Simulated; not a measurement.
# SnCl2 (1T (CdI2) bulk type): maximally localised Wannier functions, part 2 of 3

Where do the localised orbitals of SnCl2 (1T (CdI2) bulk type) sit, how far are they spread, and how do the settings change that? Plan: PBE, anion s p, 6×6×4; PBE, anion s p, 6×6×2; PBE, anion p, 6×6×4; PBE, all s p, disentangled, 6×6×4; r2SCAN, anion s p, 6×6×4; r2SCAN, anion p, 6×6×4; r2SCAN, all s p, disentangled, 6×6×4; HSE06, anion s p, 6×6×4; HSE06, anion p, 6×6×4 (level, trial orbitals, Wannier mesh).

Plane waves, PAW; no spin-orbit coupling unless a run is so named. Earlier steps stand in the parts before.

### 5 PBE, all s p, disentangled, 6×6×4

Input file input.yaml:

```yaml
crystal:
  lattice:
    - [4.230274319, 0.0, 0.0]
    - [-2.1151371595, 3.6635250252, 0.0]
    - [0.0, 0.0, 5.7342731527]
  atoms:
    - { symbol: Sn, position: [0.0, 0.0, 0.0] }
    - { symbol: Cl, position: [0.3333333333, 0.6666666667, 0.2595520302] }
    - { symbol: Cl, position: [0.6666666667, 0.3333333333, 0.7404479698] }
kpoints:
  mp_grid: { grid: [6, 6, 4] }
  band_path:
    path:
      - [[0.0, 0.0, 0.0], [0.5, 3.627230061803e-17, -1.990306011851e-18], [0.3333333333333, 0.3333333333333, -1.326870674567e-18], [0.0, 0.0, 0.0], [1.21530730744e-35, -5.763246851701e-36, 0.5], [0.5, 3.654255034942e-17, 0.5], [0.3333333333333, 0.3333333333333, 0.5], [1.21530730744e-35, -5.763246851701e-36, 0.5]]
      - [[0.5, 3.654255034942e-17, 0.5], [0.5, 3.627230061803e-17, -1.990306011851e-18]]
      - [[0.3333333333333, 0.3333333333333, 0.5], [0.3333333333333, 0.3333333333333, -1.326870674567e-18]]
    npoints: 10
hamiltonian:
  xc: pbe
scf:
  occupations: { method: fixed }
  n_extra_bands: 12
output:
  forces: false
  stress: false
  eigenvalues: true
  wannier:
    kmesh: [6, 6, 4]
    projections:
      - { species: Cl, l: s, shell: 3 }
      - { species: Cl, l: p, shell: 3 }
      - { species: Sn, l: s, shell: 5 }
      - { species: Sn, l: p, shell: 5 }
    minimise: true
    write_hr: true
    conv_tol: 1.0e-08
    max_iter: 3000
    disentanglement: { window: [-22.3, 21.75], frozen_window: [-4.3, 7.25] }
```

Launch:

```bash
$ dft run input.yaml --threads 4 --pin off --max-ram 3686MiB --backend cpu --events-out ev --progress --plain --runs-dir out
```

Standard output:

```text
Warning: RAYON_NUM_THREADS=4 ignored (pool sized by the plan → 4); use --threads N
scf.n_extra_bands = 12 over 14 filled bands (N_el = 28.0): the run solves 26 bands
Engine: dft, aarch64-unknown-linux-gnu
Pseudopotentials: kind: paw
Pseudopotential: Sn, paw, valence charge 14, recommended cutoff 420 eV (normal), Sn.paw
Pseudopotential: Cl, paw, valence charge 7, recommended cutoff 420 eV (normal), Cl.paw
Functional definition: PBE
  parameter kappa = 0.804
  parameter beta = 0.06672455060314922
  exchange = pbe_x(kappa = kappa, mu = beta*pi^2/3)
  correlation = pbe_c(beta = beta)
Crystal: 3 atoms, lattice volume = 88.868 Å³
Basis set: ecut = 420 eV, 1717 PW (Γ)
Bands: 26, of which v1, the nominal top of the filled ones, is band 14 counted from 1 (13 counted from 0)
Symmetry: 12 space group operations
Space group: P-3m1 (ITA 164), of the structure as read, at distance tolerance 4.5e-5 Å
k-points: 24 of 144
Non-local potential: Sn, projectors of the file, l = 0: 2, l = 1: 2, l = 2: 2, l = 3: 2
Non-local potential: Cl, projectors of the file, l = 0: 2, l = 1: 2, l = 2: 2
PAW form: soft (Blöchl's): semilocal exchange-correlation on the pseudo side does not see the compensation charge
PAW one-centre angular grid: Sn, 590 points (default); XC on 64 Gauss nodes
PAW one-centre angular grid: Cl, 110 points (default); XC on 64 Gauss nodes
Initial density: superposition of atomic densities (neutral atoms: chi_scale 0, normalization atom), corrected by the library's trained network
Initial wavefunctions: pseudopotential atomic-orbital guess
Functional: x = pbe(κ = 0.804, μ = 0.2195149727645171), c = pbe(β = 0.06672455060314922)
SCF iter   1: F=—  HF=-8186.103469 eV  |F-HF|=—  |Δ(HF+E_count)|=         —  Δρ=1.37e-3  dr2=2.95e-3  ethr=1.77e-3  ⟨swp⟩=4.5  Hψ=2452  notcnv=0  defer=223
preconditioner: auto → Resta (q_TF=auto, 2.251 Å⁻¹)  ε∞=2.1  [insulator: Δε(μ)=2.046 eV  Ē_g=19.961 eV  n_scr=22 (ndim 8)  ℏωp=20.8 eV  f_vac=0.093  ε∞_Penn≈2.1]
SCF iter   2: F=—  HF=-8186.102204 eV  |F-HF|=—  |Δ(HF+E_count)|=   1.26e-3  Δρ=7.40e-4  dr2=4.95e-4  ethr=1.05e-5  ⟨swp⟩=2.8  Hψ=1217  notcnv=0  defer=237
SCF iter   3: F=—  HF=-8186.102268 eV  |F-HF|=—  |Δ(HF+E_count)|=   6.43e-5  Δρ=4.02e-4  dr2=1.49e-4  ethr=1.77e-6  ⟨swp⟩=1.0  Hψ=484  notcnv=0  defer=237
SCF iter   4: F=—  HF=-8186.102373 eV  |F-HF|=—  |Δ(HF+E_count)|=   1.05e-4  Δρ=1.15e-4  dr2=1.29e-5  ethr=5.31e-7  ⟨swp⟩=3.0  Hψ=861  notcnv=0  defer=233
SCF iter   5: F=—  HF=-8186.102373 eV  |F-HF|=—  |Δ(HF+E_count)|=   1.22e-7  Δρ=4.62e-5  dr2=3.03e-6  ethr=4.60e-8  ⟨swp⟩=2.4  Hψ=801  notcnv=0  defer=148
SCF iter   6: F=—  HF=-8186.102374 eV  |F-HF|=—  |Δ(HF+E_count)|=   6.88e-7  Δρ=7.44e-6  dr2=1.12e-7  ethr=1.08e-8  ⟨swp⟩=2.2  Hψ=746  notcnv=0  defer=164
SCF iter   7: F=-8186.102374 eV  HF=-8186.102374 eV  |F-HF|=1.09e-8  |Δ(HF+E_count)|=   2.49e-8  Δρ=3.86e-6  dr2=1.79e-8  ethr=3.57e-10  ⟨swp⟩=10.0  Hψ=3501  notcnv=0
SCF 1 converged in 7 iterations: F = -8186.102374 eV  dr2 = 1.79e-8
NSCF: frozen V_eff on 93 k-points
NSCF: frozen V_eff on 27 k-points
the Wannier pass solved 27 of the 144 points of its mesh, and has the states at the others by symmetry: states obtained by the crystal's operations at points that were solved too leave a residual of 2.43e-13 eV (read by the count's bands and the next), within 1.11e-5 eV
NSCF: frozen V_eff on 27 k-points
the Wannier pass solved 27 of the 144 points of its mesh, and has the states at the others by symmetry: states obtained by the crystal's operations at points that were solved too leave a residual of 2.81e-13 eV (read by the count's bands and the next), within 1.11e-5 eV
SCF converged after 7 iterations
Free energy (F): -8186.102374 eV
Harris-Foulkes:  -8186.102374 eV  (|F-HF|=1.09e-8)
Internal energy: -8186.102374 eV  (E = F + TS)
E sigma→0 (E₀):  -8186.102374 eV
Fermi energy:    3.702463 eV
--- Per-component energies (eV) ---
  E_band       = -202.203237
  E_kinetic    = 505.796122
  E_local      = -1815.527705  (includes V_loc(G=0)·N_el)
  E_nonlocal   = 23.661930
  E_hartree    = 881.541884
  E_xc         = -597.827254
  E_vxc        = -340.538957  (∫ρ·V_xc dr)
  E_paw        = -5448.515071  (= ΣΔE_a)
  E_vpaw       = -338.679766  (= ΣTr[D̂ρ^β])
  E_aug_tail   = 0.000182  (compensation charges beyond the density's cutoff)
  E_ewald      = -1735.232462
  E_smearing   = -0.000000  (= −TS)
  E_closure    = -0.000000  (closes the sum)
  Σ components = -8186.102374   (vs F -8186.102374, Δ=0.00e0)
--- Band table (eV; the first three rows and the last of 24) ---
  k-point 0: bands = ["-17.0953", "-17.0819", "-17.0819", "-17.0754", "-17.0754", "-11.0570", "-10.4159", "-2.2035", "1.3324", "1.3324", "1.3813", "1.3813", "2.1308", "2.2386", "6.0289", "7.6860", "7.6860", "11.4460", "12.8083", "12.8083", "12.8272", "13.6549", "14.0264", "14.0264", "14.9315", "14.9315"]
  k-point 1: bands = ["-17.0952", "-17.0819", "-17.0819", "-17.0754", "-17.0754", "-10.9854", "-10.5027", "-2.1156", "1.2746", "1.2746", "1.4554", "1.4554", "1.4821", "2.9040", "5.8980", "7.5836", "7.5836", "11.7300", "12.3620", "12.3620", "12.8716", "14.3068", "14.6076", "14.6076", "15.2836", "15.9356"]
  k-point 2: bands = ["-17.0951", "-17.0819", "-17.0819", "-17.0754", "-17.0754", "-10.8703", "-10.6328", "-2.0211", "1.1717", "1.2472", "1.2472", "1.4993", "1.4993", "3.2417", "5.7470", "7.4866", "7.4866", "12.0583", "12.0583", "12.2919", "13.0930", "13.9570", "14.6365", "15.6522", "15.6522", "16.9454"]
  k-point 23: bands = ["-17.0947", "-17.0947", "-17.0849", "-17.0694", "-17.0694", "-10.4777", "-10.4777", "-2.7172", "-0.2279", "-0.2279", "0.2494", "1.9176", "1.9176", "3.7025", "7.7294", "7.7294", "8.0657", "12.2753", "12.2753", "12.5095", "13.4418", "14.2243", "14.2243", "16.6217", "16.6217", "18.3665"]
Wannier search: line search 1 of at most 3000: gauge-dependent spread (as the search counts it) 6.1836006 Å², largest recent change 1.0e0 Å² and fall left 3.5e-3 Å² against conv_tol 1.0e-8 Å², 0 stops escaped
WARN: <dir> 452 periodic images of 452 elements of H(R) lie 4.88e-4 to 1.95e-3 Å beyond their element's nearest image, near the 9.77e-4 Å window within which an element is shared among its images; whether they share it moves the interpolated H(k) by 9.8e-3 eV (Frobenius norm, root mean square over the Brillouin zone); at the model's own mesh points H(k) does not change
```

Run time: 6.4 s. Hardware: 4 threads of Arm Neoverse V2, shared host; peak memory 0.44 GiB.

The windows are typed on the program's own energy scale, on which the last band filled by count tops at 3.70 eV.

The head of wannier.spreads.toml:

```toml
omega_i_ang2 = 12.424486043608823
omega_d_ang2 = 0.0032148989147730376
omega_od_ang2 = 3.096618497118127
omega_total_ang2 = 15.524319439641722
least_projectability = 0.9484057572484461
b_vectors_match_mmn = true
n_iter = 71
converged = true
rejected_fitted_steps = 1
dis_converged = true
dis_n_iter = 217
dis_n_moved = 0
dis_level_miss = 0.0027669685308472297
```

The functions (centres in Å, on-site energies from the top of the filled bands):

| n | x | y | z | spread (Å²) | on-site (eV) | nearest atoms | distance (Å) |
| --- | --- | --- | --- | --- | --- | --- | --- |
| 1 | 0.000 | 2.442 | 1.043 | 0.912 | -5.345 | Cl2 | 0.45 |
| 2 | 2.115 | 1.221 | 4.691 | 0.918 | -5.322 | Cl3 | 0.44 |
| 3 | -0.376 | 2.226 | 1.629 | 0.914 | -4.855 | Cl2 | 0.46 |
| 4 | 0.376 | 2.226 | 1.629 | 0.914 | -4.855 | Cl2 | 0.46 |
| 5 | 0.000 | 2.876 | 1.629 | 0.914 | -4.855 | Cl2 | 0.46 |
| 6 | 1.739 | 1.438 | 4.106 | 0.912 | -4.861 | Cl3 | 0.46 |
| 7 | 2.491 | 1.438 | 4.106 | 0.912 | -4.861 | Cl3 | 0.46 |
| 8 | 2.115 | 0.787 | 4.106 | 0.912 | -4.861 | Cl3 | 0.46 |
| 9 | 0.521 | 0.300 | 0.208 | 2.006 | 0.788 | Sn1 | 0.64 |
| 10 | -0.001 | 0.000 | -0.639 | 2.197 | 0.734 | Sn1 | 0.64 |
| 11 | -0.520 | 0.301 | 0.210 | 2.007 | 0.787 | Sn1 | 0.64 |
| 12 | 0.000 | -0.601 | 0.209 | 2.007 | 0.788 | Sn1 | 0.64 |

The largest hoppings ⟨m, 0|H|n, R⟩, one of each Hermitian pair (signs follow the phases of the functions):

| m | n | R | distance (Å) | t (eV) |
| --- | --- | --- | --- | --- |
| 2 | 7 | 0 0 0 | 0.73 | -3.119 |
| 2 | 8 | 0 0 0 | 0.73 | 3.119 |
| 2 | 6 | 0 0 0 | 0.73 | 3.119 |
| 1 | 5 | 0 0 0 | 0.73 | -3.115 |
| 1 | 3 | 0 0 0 | 0.73 | -3.115 |
| 1 | 4 | 0 0 0 | 0.73 | -3.115 |
| 3 | 5 | 0 0 0 | 0.75 | -2.905 |
| 3 | 4 | 0 0 0 | 0.75 | -2.905 |

Interpolated bands at the corners of the path, eV from the top of the filled bands (the lowest 4 left out):

| point | e5 | e6 | e7 | e8 | e9 | e10 | e11 | e12 |
| --- | --- | --- | --- | --- | --- | --- | --- | --- |
| Γ | -2.37 | -2.32 | -2.32 | -1.57 | -1.46 | 2.33 | 4.09 | 4.09 |
| M | -3.30 | -3.05 | -2.21 | -2.02 | -0.43 | 3.06 | 4.79 | 5.02 |
| K | -3.46 | -3.02 | -2.47 | -2.47 | -0.41 | 4.62 | 4.62 | 4.63 |
| Γ | -2.37 | -2.32 | -2.32 | -1.57 | -1.46 | 2.33 | 4.09 | 4.09 |
| A | -2.46 | -2.46 | -2.20 | -2.20 | -0.46 | 2.04 | 3.93 | 3.93 |
| L | -3.06 | -2.45 | -2.36 | -2.14 | -0.55 | 3.17 | 4.85 | 4.92 |
| H | -3.93 | -3.45 | -1.78 | -1.78 | 0.00 | 4.19 | 4.19 | 4.41 |
| A | -2.46 | -2.46 | -2.20 | -2.20 | -0.46 | 2.04 | 3.93 | 3.93 |
| L | -3.06 | -2.45 | -2.36 | -2.14 | -0.55 | 3.17 | 4.85 | 4.92 |
| M | -3.30 | -3.05 | -2.21 | -2.02 | -0.43 | 3.06 | 4.79 | 5.02 |
| H | -3.93 | -3.45 | -1.78 | -1.78 | 0.00 | 4.19 | 4.19 | 4.41 |
| K | -3.46 | -3.02 | -2.47 | -2.47 | -0.41 | 4.62 | 4.62 | 4.63 |

Along the path each interpolated band stays within 0.14, 0.07, 0.00, 0.00, 0.00, 0.00, 0.00, 0.00, 0.01, 0.17, 0.18, 0.23 eV of the nearest computed level, from the lowest band up; bands outside the frozen window needn't match, and between the mesh's points a coarse mesh lets the others stray too.

### 6 r2SCAN, anion s p, 6×6×4

input.yaml, as its differences from that of step 5:

```diff
@@ -18,6 +18,6 @@
 hamiltonian:
-  xc: pbe
+  xc: r2scan
 scf:
   occupations: { method: fixed }
-  n_extra_bands: 12
+  n_extra_bands: 6
 output:
@@ -28,7 +28,3 @@
     kmesh: [6, 6, 4]
-    projections:
-      - { species: Cl, l: s, shell: 3 }
-      - { species: Cl, l: p, shell: 3 }
-      - { species: Sn, l: s, shell: 5 }
-      - { species: Sn, l: p, shell: 5 }
+    projections: [{ species: Cl, l: s, shell: 3 }, { species: Cl, l: p, shell: 3 }]
     minimise: true
@@ -37,2 +33 @@
     max_iter: 3000
-    disentanglement: { window: [-22.3, 21.75], frozen_window: [-4.3, 7.25] }
```

Launch:

```bash
$ dft run input.yaml --threads 4 --pin off --max-ram 3686MiB --backend cpu --events-out ev --progress --plain --runs-dir out
```

Standard output (excerpt; [...] marks lines left out):

```text
Warning: RAYON_NUM_THREADS=4 ignored (pool sized by the plan → 4); use --threads N
scf.n_extra_bands = 6 over 14 filled bands (N_el = 28.0): the run solves 20 bands
[...]
[... 1 set-up line as earlier in the session ...]
Pseudopotential: Sn, paw, valence charge 14, recommended cutoff 500 eV (meta_gga), Sn.paw
Pseudopotential: Cl, paw, valence charge 7, recommended cutoff 500 eV (meta_gga), Cl.paw
Functional definition: r2SCAN
[...]
Crystal: 3 atoms, lattice volume = 88.868 Å³
[...]
E sigma→0 (E₀):  -8208.844365 eV
Fermi energy:    3.512749 eV
[...]
--- Band table (eV; the first three rows and the last of 24) ---
  k-point 0: bands = ["-18.0303", "-18.0166", "-18.0166", "-18.0145", "-18.0145", "-12.0175", "-11.3644", "-2.5271", "0.9200", "0.9200", "0.9752", "0.9752", "1.7467", "2.0281", "6.0885", "7.7913", "7.7913", "11.6347", "13.0790", "13.1082"]
[...]
Wannier search: line search 1 of at most 3000: gauge-dependent spread (as the search counts it) 3.3873800 Å², largest recent change 2.5e-1 Å² and fall left 3.1e-1 Å² against conv_tol 1.0e-8 Å², 0 stops escaped
```

Wall time 4.4 s (4 threads of Arm Neoverse V2, shared host); peak memory 0.52 GiB.

wannier.win names the bands that the functions span: 6-7, 9-14 (counted from 1; 14 are filled).

The head of wannier.spreads.toml:

```toml
omega_i_ang2 = 13.356205943387636
omega_d_ang2 = 0.05375901741267027
omega_od_ang2 = 1.1830398787937397
omega_total_ang2 = 14.593004839594046
least_projectability = 0.44951681643001296
b_vectors_match_mmn = true
n_iter = 25
converged = true
rejected_fitted_steps = 0
```

The functions (centres in Å, on-site energies from the top of the filled bands):

| n | x | y | z | spread (Å²) | on-site (eV) | nearest atoms | distance (Å) |
| --- | --- | --- | --- | --- | --- | --- | --- |
| 1 | 0.000 | 2.442 | 1.819 | 1.772 | -7.352 | Cl2 | 0.33 |
| 2 | 2.115 | 1.221 | 3.915 | 1.772 | -7.352 | Cl3 | 0.33 |
| 3 | 0.493 | 2.727 | 1.130 | 1.841 | -5.110 | Cl2 | 0.67 |
| 4 | -0.493 | 2.727 | 1.130 | 1.841 | -5.110 | Cl2 | 0.67 |
| 5 | 0.000 | 1.873 | 1.130 | 1.841 | -5.110 | Cl2 | 0.67 |
| 6 | 1.622 | 0.936 | 4.604 | 1.841 | -5.110 | Cl3 | 0.67 |
| 7 | 2.609 | 0.936 | 4.604 | 1.841 | -5.110 | Cl3 | 0.67 |
| 8 | 2.115 | 1.791 | 4.604 | 1.841 | -5.110 | Cl3 | 0.67 |

Along the path each interpolated band stays within 0.00, 0.00, 0.00, 0.00, 0.00, 0.00, 0.00, 0.00 eV of the nearest computed level, from the lowest band up.

### 7 r2SCAN, anion p, 6×6×4

input.yaml, as its differences from that of step 6:

```diff
@@ -28,3 +28,3 @@
     kmesh: [6, 6, 4]
-    projections: [{ species: Cl, l: s, shell: 3 }, { species: Cl, l: p, shell: 3 }]
+    projections: [{ species: Cl, l: p, shell: 3 }]
     minimise: true
@@ -33 +33,5 @@
     max_iter: 3000
+  write_density: true
+  write_potential: true
+  elf: true
+  volumetric_format: npy
```

Launch:

```bash
$ dft run input.yaml --threads 4 --pin off --max-ram 3686MiB --backend cpu --events-out ev --progress --plain --runs-dir out
```

Standard output (excerpt; [...] marks lines left out):

```text
Warning: RAYON_NUM_THREADS=4 ignored (pool sized by the plan → 4); use --threads N
scf.n_extra_bands = 6 over 14 filled bands (N_el = 28.0): the run solves 20 bands
[...]
[... 4 set-up lines as earlier in the session ...]
[...]
Crystal: 3 atoms, lattice volume = 88.868 Å³
[...]
E sigma→0 (E₀):  -8208.844365 eV
Fermi energy:    3.512749 eV
[...]
--- Band table (eV; the first three rows and the last of 24) ---
  k-point 0: bands = ["-18.0303", "-18.0166", "-18.0166", "-18.0145", "-18.0145", "-12.0175", "-11.3644", "-2.5271", "0.9200", "0.9200", "0.9752", "0.9752", "1.7467", "2.0281", "6.0885", "7.7913", "7.7913", "11.6347", "13.0790", "13.1082"]
[...]
Wannier search: line search 1 of at most 3000: gauge-dependent spread (as the search counts it) 0.8762861 Å², largest recent change 7.2e-2 Å² and fall left 2.9e-2 Å² against conv_tol 1.0e-8 Å², 0 stops escaped
```

It took 4.4 s on 4 threads of Arm Neoverse V2, shared host; peak memory 0.52 GiB.

wannier.win names the bands that the functions span: 9-14 (counted from 1; 14 are filled).

The head of wannier.spreads.toml:

```toml
omega_i_ang2 = 14.226822454290456
omega_d_ang2 = 0.006936544310198859
omega_od_ang2 = 0.5627499613869408
omega_total_ang2 = 14.796508959987596
least_projectability = 0.45170179094570573
b_vectors_match_mmn = true
n_iter = 22
converged = true
rejected_fitted_steps = 1
```

The functions (centres in Å, on-site energies from the top of the filled bands):

| n | x | y | z | spread (Å²) | on-site (eV) | nearest atoms | distance (Å) |
| --- | --- | --- | --- | --- | --- | --- | --- |
| 1 | -0.249 | 2.586 | 1.261 | 2.466 | -2.549 | Cl2 | 0.37 |
| 2 | 0.249 | 2.586 | 1.261 | 2.466 | -2.549 | Cl2 | 0.37 |
| 3 | 0.000 | 2.155 | 1.261 | 2.466 | -2.549 | Cl2 | 0.37 |
| 4 | 2.364 | 1.077 | 4.473 | 2.466 | -2.549 | Cl3 | 0.37 |
| 5 | 1.866 | 1.077 | 4.473 | 2.466 | -2.549 | Cl3 | 0.37 |
| 6 | 2.115 | 1.509 | 4.473 | 2.466 | -2.549 | Cl3 | 0.37 |

Along the path each interpolated band stays within 0.00, 0.00, 0.00, 0.00, 0.00, 0.00 eV of the nearest computed level, from the lowest band up.

### 8 r2SCAN, all s p, disentangled, 6×6×4

input.yaml, as its differences from that of step 7:

```diff
@@ -21,3 +21,3 @@
   occupations: { method: fixed }
-  n_extra_bands: 6
+  n_extra_bands: 12
 output:
@@ -28,3 +28,7 @@
     kmesh: [6, 6, 4]
-    projections: [{ species: Cl, l: p, shell: 3 }]
+    projections:
+      - { species: Cl, l: s, shell: 3 }
+      - { species: Cl, l: p, shell: 3 }
+      - { species: Sn, l: s, shell: 5 }
+      - { species: Sn, l: p, shell: 5 }
     minimise: true
@@ -33,5 +37,2 @@
     max_iter: 3000
-  write_density: true
-  write_potential: true
-  elf: true
-  volumetric_format: npy
+    disentanglement: { window: [-22.49, 21.81], frozen_window: [-4.49, 7.31] }
```

Launch:

```bash
$ dft run input.yaml --threads 4 --pin off --max-ram 3686MiB --backend cpu --events-out ev --progress --plain --runs-dir out
```

Standard output (excerpt; [...] marks lines left out):

```text
Warning: RAYON_NUM_THREADS=4 ignored (pool sized by the plan → 4); use --threads N
scf.n_extra_bands = 12 over 14 filled bands (N_el = 28.0): the run solves 26 bands
[...]
[... 4 set-up lines as earlier in the session ...]
[...]
Crystal: 3 atoms, lattice volume = 88.868 Å³
[...]
SCF converged after 6 iterations
Free energy (F): -8208.844365 eV
[...]
E sigma→0 (E₀):  -8208.844365 eV
Fermi energy:    3.512743 eV
[...]
--- Band table (eV; the first three rows and the last of 24) ---
[... band rows left out ...]
[...]
Wannier search: line search 1 of at most 3000: gauge-dependent spread (as the search counts it) 6.2033274 Å², largest recent change 1.0e0 Å² and fall left 3.5e-3 Å² against conv_tol 1.0e-8 Å², 0 stops escaped
```

Wall time 10 s (4 threads of Arm Neoverse V2, shared host); peak memory 0.61 GiB.

The windows are typed on the program's own energy scale, on which the last band filled by count tops at 3.51 eV.

The head of wannier.spreads.toml:

```toml
omega_i_ang2 = 12.491133128980408
omega_d_ang2 = 0.003154300424894463
omega_od_ang2 = 3.0968836282729133
omega_total_ang2 = 15.591171057678217
least_projectability = 0.945785436728335
b_vectors_match_mmn = true
n_iter = 76
converged = true
rejected_fitted_steps = 2
dis_converged = true
dis_n_iter = 212
dis_n_moved = 0
dis_level_miss = 0.002486570955140443
```

The functions (centres in Å, on-site energies from the top of the filled bands):

| n | x | y | z | spread (Å²) | on-site (eV) | nearest atoms | distance (Å) |
| --- | --- | --- | --- | --- | --- | --- | --- |
| 1 | 0.000 | 2.442 | 1.039 | 0.912 | -5.691 | Cl2 | 0.45 |
| 2 | 2.115 | 1.221 | 4.695 | 0.918 | -5.669 | Cl3 | 0.45 |
| 3 | -0.377 | 2.225 | 1.628 | 0.915 | -5.186 | Cl2 | 0.46 |
| 4 | 0.377 | 2.225 | 1.628 | 0.915 | -5.186 | Cl2 | 0.46 |
| 5 | 0.000 | 2.878 | 1.628 | 0.915 | -5.186 | Cl2 | 0.46 |
| 6 | 1.738 | 1.439 | 4.106 | 0.914 | -5.192 | Cl3 | 0.46 |
| 7 | 2.493 | 1.439 | 4.106 | 0.914 | -5.192 | Cl3 | 0.46 |
| 8 | 2.115 | 0.785 | 4.106 | 0.914 | -5.192 | Cl3 | 0.46 |
| 9 | 0.521 | 0.301 | 0.209 | 2.019 | 0.998 | Sn1 | 0.64 |
| 10 | 0.000 | 0.000 | -0.639 | 2.216 | 0.928 | Sn1 | 0.64 |
| 11 | -0.521 | 0.300 | 0.209 | 2.019 | 0.998 | Sn1 | 0.64 |
| 12 | 0.000 | -0.601 | 0.209 | 2.019 | 0.998 | Sn1 | 0.64 |

Along the path each interpolated band stays within 0.14, 0.07, 0.00, 0.00, 0.00, 0.00, 0.00, 0.00, 0.01, 0.10, 0.17, 0.22 eV of the nearest computed level, from the lowest band up; bands outside the frozen window needn't match, and between the mesh's points a coarse mesh lets the others stray too.

[end of part 2 of 3]
